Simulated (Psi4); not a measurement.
**SnS (SMILES [S][Sn]): CCSD/def2-TZVP (core potential)**

Aim: the vertical singlet–triplet gap of SnS at CCSD/def2-TZVP (core potential), from 2 runs. 

Program for the calculation: Psi4 1.11.

3 further runs of the same task are left out: 1 that didn't finish, 2 set aside as unsound or not needed.

### 1 Starting point

SnS has 2 atoms, charge 0, and is taken as a singlet. As SMILES, `[S][Sn]`. The bond length is the measured one.

Bond lengths: S1–Sn2 2.209 Å.

### 2 A single-point energy at CCSD/def2-TZVP (core potential)

input.in

```
memory 1600 MB

molecule {
  S      0.000000     0.000000     0.000000
  Sn     0.000000     0.000000     2.209026
  symmetry c1
}

set globals {
  basis def2-TZVP
  reference rhf
  puream true
  e_convergence 1e-09
  d_convergence 1e-08
  scf_type pk
  num_frozen_docc 9
}

E = energy("ccsd")
```

Command:

```sh
$ psi4 input.in input.out -n 1
```

input.out:

```text
[...]
    !!!  WARNING: ECP capability is in beta. Please check occupations closely.  !!!
[...]
  Running in c1 symmetry.
[...]
  Nuclear repulsion =   84.322401889267027
[...]
  Multiplicity = 1
[...]
  Nalpha       = 19
  Nbeta        = 19
[...]
    Number of basis functions: 87
[...]
 WARNING: Atomic UHF is not converging! Try casting from a smaller basis or call Rob at CCMST.
   -------------------------
[...]
   @RHF iter   1:  -610.81381683718803   -1.59697e+00   5.78673e-03 ADIIS/DIIS
[...]
   @RHF iter  12:  -610.93748332681025   -1.64846e-11   6.28358e-09 DIIS
[...]
    Orbital Energies [Eh]
    ---------------------
    Doubly Occupied:
       1A    -91.916458     2A     -8.920480     3A     -6.600894
       4A     -6.600092     5A     -6.600092     6A     -5.892447
       7A     -4.082296     8A     -4.082296     9A     -4.072565
      10A     -1.350401    11A     -1.350401    12A     -1.343601
      13A     -1.340306    14A     -1.340306    15A     -0.881376
      16A     -0.543049    17A     -0.354473    18A     -0.349283
      19A     -0.349283
[...]
  @RHF Final Energy:  -610.93748332681025
   => Energetics <=
    Nuclear Repulsion Energy =             84.3224018892670273
    One-Electron Energy =               -1094.5795700122498602
    Two-Electron Energy =                 399.3196847961726235
    Total Energy =                       -610.9374833268102520
[...]
 Multipole Moments:
 ------------------------------------------------------------------------------------
     Multipole            Electronic (a.u.)      Nuclear  (a.u.)        Total (a.u.)
 ------------------------------------------------------------------------------------
 L = 1.  Multiply by 2.5417464519 to convert [e a0] to [Debye]
 Dipole X            :          0.0000000            0.0000000            0.0000000
 Dipole Y            :          0.0000001            0.0000000            0.0000001
 Dipole Z            :         35.0399479          -33.3971580            1.6427899
 Magnitude           :                                                    1.6427899
[...]
      * MP2 total energy                      = -611.406471965121227
[...]
      * CCSD total energy                     = -611.407404675172415
[...]
```

Run time: 34 s. Hardware: 1 thread of AMD EPYC 7R43 (Zen 3), shared host; peak memory 0.54 GiB.

### 3 The triplet at the same level

input.inp

```
memory 1.6 GB

molecule geom {
  0 3
  S      0.000000     0.000000     0.000000
  Sn     0.000000     0.000000     2.209026
  symmetry c1
  no_reorient
  no_com
}

set {
  basis           def2-TZVP
  reference       uhf
  puream          true
  e_convergence   1e-09
  d_convergence   1e-08
  scf_type        pk
  num_frozen_docc 9
  maxiter         200
}

energy("ccsd")
```

Command:

```sh
$ psi4 -i input.inp -o input.out -n 1
```

input.out:

```text
[...]
    !!!  WARNING: ECP capability is in beta. Please check occupations closely.  !!!
[...]
  Running in c1 symmetry.
[...]
  Nuclear repulsion =   84.322401889267027
[...]
  Multiplicity = 3
[...]
  Nalpha       = 20
  Nbeta        = 18
[...]
    Number of basis functions: 87
[...]
 WARNING: Atomic UHF is not converging! Try casting from a smaller basis or call Rob at CCMST.
   -------------------------
[...]
   @UHF iter   1:  -610.72182526490622   -1.36943e+00   5.70638e-03 ADIIS/DIIS
[...]
   @UHF iter  31:  -610.85495780931387    1.26875e-10   6.27922e-09 DIIS
[...]
   @S^2 Observed:                2.038760425E+00
[...]
    Orbital Energies [Eh]
    ---------------------
    Alpha Occupied:
       1A    -91.944954     2A     -8.949920     3A     -6.641116
       4A     -6.629546     5A     -6.627186     6A     -5.900237
       7A     -4.088204     8A     -4.087933     9A     -4.084595
      10A     -1.363403    11A     -1.355696    12A     -1.349944
      13A     -1.348699    14A     -1.348662    15A     -0.936276
      16A     -0.608079    17A     -0.429140    18A     -0.406059
      19A     -0.378016    20A     -0.256269
    Alpha Virtual:
      21A     -0.011036    22A      0.082150    23A      0.159830
      24A      0.167811    25A      0.206601    26A      0.255992
[...]
  @UHF Final Energy:  -610.85495780931387
   => Energetics <=
    Nuclear Repulsion Energy =             84.3224018892670273
    One-Electron Energy =               -1093.9509241272889994
    Two-Electron Energy =                 398.7735644287081982
    Total Energy =                       -610.8549578093138734
  UHF NO Occupations:
  HONO-2 :   18  A 1.9856488
  HONO-1 :   19  A 1.0000000
[...]
 Multipole Moments:
 ------------------------------------------------------------------------------------
     Multipole            Electronic (a.u.)      Nuclear  (a.u.)        Total (a.u.)
 ------------------------------------------------------------------------------------
 L = 1.  Multiply by 2.5417464519 to convert [e a0] to [Debye]
 Dipole X            :         -0.0000050            0.0000000           -0.0000050
 Dipole Y            :         -0.0000050            0.0000000           -0.0000050
 Dipole Z            :        -90.5882400           91.8379912            1.2497512
 Magnitude           :                                                    1.2497512
[...]
      * MP2 total energy                      = -611.292914955999322
[...]
      * CCSD total energy                     = -611.302383147970545
[...]
```

It took 84 s on 1 thread of AMD EPYC 7R43 (Zen 3), shared host; peak memory 0.57 GiB.

### 4 Outcome

At CCSD/def2-TZVP (core potential), 9 core orbitals frozen:

| quantity | value |
| --- | --- |
| singlet: total energy | -611.40740 Eh |
| singlet: HOMO energy (Hartree–Fock orbitals) | -9.50 eV |
| singlet: LUMO energy (Hartree–Fock orbitals) | 0.08 eV |
| singlet: HOMO–LUMO gap (Hartree–Fock orbitals) | 9.58 eV |
| singlet: correlation energy (9 core orbitals frozen) | -469.9 mEh |
| singlet: T1 diagnostic | 0.024 |
| triplet: total energy | -611.30238 Eh |
| triplet: HOMO energy (Hartree–Fock orbitals) (highest over α and β) | -6.97 eV |
| triplet: LUMO energy (Hartree–Fock orbitals) (lowest over α and β) | -1.66 eV |
| triplet: correlation energy (9 core orbitals frozen) | -447.4 mEh |
| triplet: ⟨S²⟩ of the reference determinant | 2.039 |
| triplet: T1 diagnostic | 0.031 |
| vertical energy of the triplet above the singlet | 2.858 eV |

At this shape the triplet lies 2.86 eV (276 kJ/mol) above the singlet. The T1 diagnostic (singlet) of 0.024 is above the customary mark for such species, so a single reference may not serve.
